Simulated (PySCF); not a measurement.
# C6H14Ge: NMR shifts and electronic excitations in gas and solvents

Aim: compute the NMR shifts and electronic excitations of C6H14Ge (`C[CH](C)[GeH]1[CH2]C[CH2]1`), and see what a dielectric continuum does where one was used.

The runs use PySCF 2.14.0, with density-fitted response routines of our own; the level of theory stands in each step. All values are computed, except where a source is named. Atoms are numbered from 0 throughout.

### Step 1. The starting structure

21 atoms, charge 0, multiplicity 1; geometry from: GFN2-xTB. The atoms were then displaced at random by about 0.01 Å, so the start is not that level's minimum.

Bonds of the start (Å): C0–C1 1.49, C1–C2 1.53, C1–Ge3 2.06, Ge3–C4 1.98, C4–C5 1.55, C5–C6 1.53, C6–Ge3 1.98, C0–H7 1.11, C0–H8 1.10, C0–H9 1.11, C1–H10 1.10, C2–H11 1.09, C2–H12 1.10, C2–H13 1.08, Ge3–H14 1.53, C4–H15 1.06, C4–H16 1.09, C5–H17 1.08, C5–H18 1.10, C6–H19 1.10, C6–H20 1.08.

### Step 2. Relaxing the molecule at PBE0-D3(BJ)/def2-SVP

What the job is given:

```
{"job": {"xc": "PBE0", "basis": "def2-SVP", "d3": "d3bj", "grid": 1, "shake": 0.01, "kind": "geom"}, "charge": 0, "multiplicity": 1}
C     -1.988750     1.339690     0.743320
C     -1.433100    -0.031360     0.542640
C     -2.421640    -0.936290    -0.200130
Ge     0.366230     0.082840    -0.450940
C      1.731460    -1.346070    -0.279100
C      2.792300    -0.239000    -0.077050
C      1.949700     0.955300     0.362580
H     -2.195610     1.834090    -0.230220
H     -1.315000     2.005700     1.304130
H     -2.946300     1.313510     1.307340
H     -1.222610    -0.463050     1.534880
H     -1.979650    -1.932420    -0.302080
H     -3.369840    -1.001770     0.344100
H     -2.631440    -0.532040    -1.174810
H      0.080200     0.501430    -1.892530
H      1.951340    -2.022260    -1.066370
H      1.596250    -1.902440     0.644540
H      3.265830    -0.019530    -1.023350
H      3.574880    -0.517660     0.641670
H      1.837210     1.015110     1.452630
H      2.287360     1.918490    -0.003540
```

Launch:

```
> OMP_NUM_THREADS=1 python probes_run.py task.json out
```

The driver reads the jobs from task.json and runs them one after another.

Standard output:

```text
step   0  E = -2313.07741626  max force = 0.020761
step   1  E = -2313.08341691  max force = 0.004920
step   2  E = -2313.08367405  max force = 0.001872
step   3  E = -2313.08372488  max force = 0.000680
step   4  E = -2313.08374926  max force = 0.000515
step   5  E = -2313.08377389  max force = 0.000911
step   6  E = -2313.08379429  max force = 0.000775
step   7  E = -2313.08380845  max force = 0.000584
step   8  E = -2313.08381754  max force = 0.000323
optimisation converged
```

Wall time 2.1 min (1 thread of INTEL XEON PLATINUM 8581C at 2.10GHz, shared host); peak memory 0.89 GiB.

Step by step:

```
step  energy from step 0 (eV)  largest force component (eV/Å)
   0                   0.0000                          1.0676
   1                  -0.1633                          0.2530
   2                  -0.1703                          0.0963
   3                  -0.1717                          0.0350
   4                  -0.1723                          0.0265
   5                  -0.1730                          0.0468
   6                  -0.1736                          0.0399
   7                  -0.1739                          0.0300
   8                  -0.1742                          0.0166
```

Close pairs (by a distance rule), those that changed most:

```
   bond  before (Å)  after (Å)  change (Å)
 C1–Ge3       2.059      1.969      -0.090
 C4–H15       1.061      1.099      +0.038
  C0–C1       1.493      1.525      +0.032
 C2–H13       1.076      1.103      +0.027
  C5–C6       1.526      1.549      +0.023
 C5–H17       1.081      1.102      +0.022
Ge3–H14       1.528      1.549      +0.021
 C4–H16       1.087      1.102      +0.015
```

The final coordinates are the input of the step that follows.

```
                         at the end point                value
rotational constants (GHz, main isotopes)  3.771, 1.217, 1.035
                        dipole moment (D)                 0.71
```

### Step 3. Shielding tensors: PBE0/pcSseg-1 in chloroform

What the job is given:

```
{"job": {"kind": "nmr", "xc": "PBE0", "basis": "pcSseg-1", "solvent": "chloroform", "pop": true}, "charge": 0, "multiplicity": 1}
C     -1.956523     1.409104     0.795296
C     -1.342077     0.025880     0.608864
C     -2.325814    -0.964996    -0.004747
Ge     0.306501     0.125902    -0.462924
C      1.623296    -1.352505    -0.400683
C      2.732155    -0.285510    -0.225063
C      1.943253     0.939316     0.300753
H     -2.256924     1.848481    -0.170689
H     -1.257328     2.111823     1.275349
H     -2.861845     1.360402     1.424742
H     -1.019604    -0.355959     1.594091
H     -1.888713    -1.970154    -0.113932
H     -3.232731    -1.063374     0.616493
H     -2.652333    -0.635909    -1.005576
H     -0.030721     0.608313    -1.895751
H      1.743552    -2.041137    -1.248756
H      1.478124    -1.950158     0.513821
H      3.168602    -0.045526    -1.208497
H      3.570506    -0.600041     0.420928
H      1.881570     0.947284     1.401111
H      2.297122     1.924670    -0.033039
```

With the program's defaults for keys left out, this is: GIAO PBE0/pcSseg-1 NMR shielding, non-relativistic, IEF-PCM chloroform.

Standard output:

```text
coarse grid: 73104 points
cycle   1  E = -2313.1452995443  dE = -2.318e-01  |g| = 9.523e-01  |ddm| = 3.998e+00
cycle   2  E = -2313.0965561151  dE =  4.874e-02  |g| = 1.026e+00  |ddm| = 1.157e+00
cycle   3  E = -2313.2433221194  dE = -1.468e-01  |g| = 8.874e-02  |ddm| = 7.316e-01
cycle   4  E = -2313.2447886557  dE = -1.467e-03  |g| = 2.962e-02  |ddm| = 9.351e-02
cycle   5  E = -2313.2450047574  dE = -2.161e-04  |g| = 6.291e-03  |ddm| = 2.861e-02
cycle   6  E = -2313.2450143217  dE = -9.564e-06  |g| = 1.828e-03  |ddm| = 7.568e-03
final grid: 155496 points
cycle   7  E = -2313.2450313483  dE =  4.950e-07  |g| = 2.425e-03  |ddm| = 4.569e-03
cycle   8  E = -2313.2450300091  dE =  1.339e-06  |g| = 3.354e-03  |ddm| = 4.919e-03
cycle   9  E = -2313.2450328127  dE = -2.804e-06  |g| = 1.771e-04  |ddm| = 2.877e-03
cycle  10  E = -2313.2450328202  dE = -7.514e-09  |g| = 3.678e-05  |ddm| = 1.747e-04
cycle  11  E = -2313.2450328205  dE = -2.656e-10  |g| = 3.185e-06  |ddm| = 2.865e-05
converged SCF energy = -2313.2450328205

GIAO shielding tensors (ppm)
atom      isotropic    diamagn.    paramagn.     s11        s22        s33       span
  0 C      165.464     246.413     -80.949    153.346    156.675    186.373     33.027
  1 C      161.691     249.683     -87.992    157.204    158.364    169.506     12.302
  2 C      165.362     246.542     -81.180    153.234    156.471    186.382     33.148
  3 Ge    1330.356    2756.149   -1425.793   1228.236   1336.352   1426.479    198.243
  4 C      165.452     253.423     -87.971    138.993    170.097    187.266     48.273
  5 C      160.990     250.054     -89.063    140.232    169.351    173.388     33.156
  6 C      165.534     253.609     -88.074    138.945    170.178    187.480     48.535
  7 H       30.481      29.999       0.482     26.208     28.825     36.411     10.202
  8 H       29.984      30.230      -0.246     24.506     29.113     36.333     11.827
  9 H       30.092      28.510       1.582     25.644     26.971     37.661     12.016
 10 H       30.034      33.435      -3.401     26.875     28.201     35.024      8.149
 11 H       29.993      30.307      -0.314     24.518     29.102     36.359     11.841
 12 H       30.083      28.565       1.518     25.615     26.962     37.673     12.058
 13 H       30.477      30.050       0.426     26.218     28.806     36.405     10.187
 14 H       26.764      30.777      -4.013     21.064     23.194     36.034     14.970
 15 H       29.835      31.190      -1.355     25.183     26.726     37.597     12.414
 16 H       29.753      32.193      -2.440     26.055     28.254     34.948      8.892
 17 H       29.077      30.090      -1.013     25.238     27.011     34.981      9.744
 18 H       29.165      28.390       0.774     23.786     26.264     37.444     13.658
 19 H       29.744      32.201      -2.458     26.026     28.287     34.918      8.892
 20 H       29.846      31.179      -1.334     25.185     26.741     37.611     12.426
```

It took 39 s on 1 thread of INTEL XEON PLATINUM 8581C at 2.10GHz, shared host; peak memory 1.2 GiB.

Shifts follow as δ = σ(reference) − σ, with reference shieldings (ppm) from runs at the same level and on the same kind of geometry: 1H TMS 31.25, 13C TMS 185.2, 73Ge GeMe4 1330. The references are single molecules in the same continuum. Atoms listed in one row are averaged.

```
                    atoms                                                  environment  σ (ppm)  δ (ppm)
                       C5                                            sp3 CH2 in a ring    161.0     24.2
                       C1                                          sp3 CH bonded to Ge    161.7     23.5
                   C0, C2                                                methyl carbon    165.4     19.8
                   C4, C6                                         sp3 CH2 bonded to Ge    165.5     19.7
                      H14  hydrogen on a germanium bonded to 3 C, in a 4-membered ring    26.76     4.48
                      H17                             hydrogen on an sp3 CH2 in a ring    29.08     2.17
                      H18                             hydrogen on an sp3 CH2 in a ring    29.16     2.08
                 H16, H19                          hydrogen on an sp3 CH2 bonded to Ge    29.75     1.50
                 H15, H20                          hydrogen on an sp3 CH2 bonded to Ge    29.84     1.41
                      H10                           hydrogen on an sp3 CH bonded to Ge    30.03     1.21
H7, H8, H9, H11, H12, H13                                  hydrogen on a methyl carbon    30.18     1.06
                      Ge3             germanium bonded to 3 C, H, in a 4-membered ring     1330       -1
```

The run also stored atomic charges by several schemes (e):

```
 atoms  Mulliken    IAO  Hirshfeld  ESP fit
C0, C2     -0.24  -0.41      -0.12    -0.51
    C1     -0.60  -0.32      -0.09     0.18
   Ge3      0.58   0.74       0.36     0.42
C4, C6     -0.47  -0.51      -0.16    -0.36
    C5     -0.20  -0.25      -0.08     0.12
```

Mayer bond orders: C0–C1 1.01, C1–C2 1.01, C1–Ge3 0.90, Ge3–C4 0.97, C4–C5 0.98, C5–C6 0.98, C6–Ge3 0.97.

Ring of atoms Ge3, C4, C5, C6: NICS(0) -1.0, NICS(1) -1.2, NICS(1)zz 5.1 ppm (means of both faces).

### Step 4. Nuclear shieldings: PBE0/pcSseg-1 in methanol

Settings changed since step 3:

```diff
@@ -1,2 +1,2 @@
-{"job": {"kind": "nmr", "xc": "PBE0", "basis": "pcSseg-1", "solvent": "chloroform", "pop": true}, "charge": 0, "multiplicity": 1}
+{"job": {"kind": "nmr", "xc": "PBE0", "basis": "pcSseg-1", "solvent": "methanol", "pop": false}, "charge": 0, "multiplicity": 1}
 C     -1.956523     1.409104     0.795296
```

Level: GIAO PBE0/pcSseg-1 NMR shielding, non-relativistic, IEF-PCM methanol.

Standard output:

```text
coarse grid: 73104 points
cycle   1  E = -2313.1461445671  dE = -2.326e-01  |g| = 9.516e-01  |ddm| = 3.998e+00
cycle   2  E = -2313.0991303409  dE =  4.701e-02  |g| = 1.022e+00  |ddm| = 1.148e+00
cycle   3  E = -2313.2438774112  dE = -1.447e-01  |g| = 8.670e-02  |ddm| = 7.216e-01
cycle   4  E = -2313.2452498695  dE = -1.372e-03  |g| = 2.806e-02  |ddm| = 8.859e-02
cycle   5  E = -2313.2454433527  dE = -1.935e-04  |g| = 5.932e-03  |ddm| = 2.671e-02
cycle   6  E = -2313.2454517983  dE = -8.446e-06  |g| = 1.755e-03  |ddm| = 7.093e-03
final grid: 155496 points
cycle   7  E = -2313.2454688809  dE =  4.425e-07  |g| = 2.333e-03  |ddm| = 4.416e-03
cycle   8  E = -2313.2454676781  dE =  1.203e-06  |g| = 3.209e-03  |ddm| = 4.648e-03
cycle   9  E = -2313.2454702297  dE = -2.552e-06  |g| = 1.592e-04  |ddm| = 2.711e-03
cycle  10  E = -2313.2454702357  dE = -6.064e-09  |g| = 3.369e-05  |ddm| = 1.534e-04
cycle  11  E = -2313.2454702360  dE = -2.428e-10  |g| = 3.483e-06  |ddm| = 2.649e-05
converged SCF energy = -2313.2454702360

GIAO shielding tensors (ppm)
atom      isotropic    diamagn.    paramagn.     s11        s22        s33       span
  0 C      165.652     246.525     -80.873    153.537    156.835    186.585     33.048
  1 C      161.709     249.607     -87.898    157.227    158.202    169.699     12.472
  2 C      165.551     246.657     -81.106    153.434    156.624    186.595     33.161
  3 Ge    1329.863    2756.119   -1426.256   1226.924   1335.405   1427.261    200.336
  4 C      165.657     253.518     -87.861    139.207    170.264    187.501     48.294
  5 C      161.157     250.144     -88.988    140.389    169.514    173.567     33.178
  6 C      165.739     253.704     -87.964    139.163    170.344    187.711     48.548
  7 H       30.480      30.009       0.471     26.202     28.825     36.413     10.211
  8 H       29.976      30.236      -0.260     24.491     29.105     36.332     11.841
  9 H       30.083      28.504       1.580     25.630     26.960     37.660     12.030
 10 H       29.980      33.383      -3.403     26.805     28.141     34.993      8.189
 11 H       29.984      30.313      -0.329     24.502     29.093     36.356     11.854
 12 H       30.074      28.559       1.515     25.600     26.950     37.673     12.072
 13 H       30.478      30.062       0.415     26.215     28.809     36.410     10.195
 14 H       26.801      30.833      -4.033     21.115     23.238     36.049     14.934
 15 H       29.844      31.207      -1.363     25.189     26.733     37.609     12.421
 16 H       29.716      32.189      -2.473     26.015     28.211     34.922      8.907
 17 H       29.067      30.095      -1.027     25.227     27.003     34.971      9.744
 18 H       29.169      28.400       0.769     23.778     26.273     37.455     13.677
 19 H       29.707      32.196      -2.489     25.986     28.244     34.893      8.907
 20 H       29.854      31.195      -1.341     25.190     26.748     37.623     12.433
```

Run time: 34 s. Hardware: 1 thread of INTEL XEON PLATINUM 8581C at 2.10GHz, shared host; peak memory 1.2 GiB.

This run: δ C5 24.3, C1 23.8, C0 19.9, C4 19.8, H14 4.44, H17 2.17 ppm (means over like atoms).

(Continued in part 2 of 2.)

Hardware for the timed runs behind this: one thread of Intel Xeon Platinum 8581C. The machines were shared with other jobs.
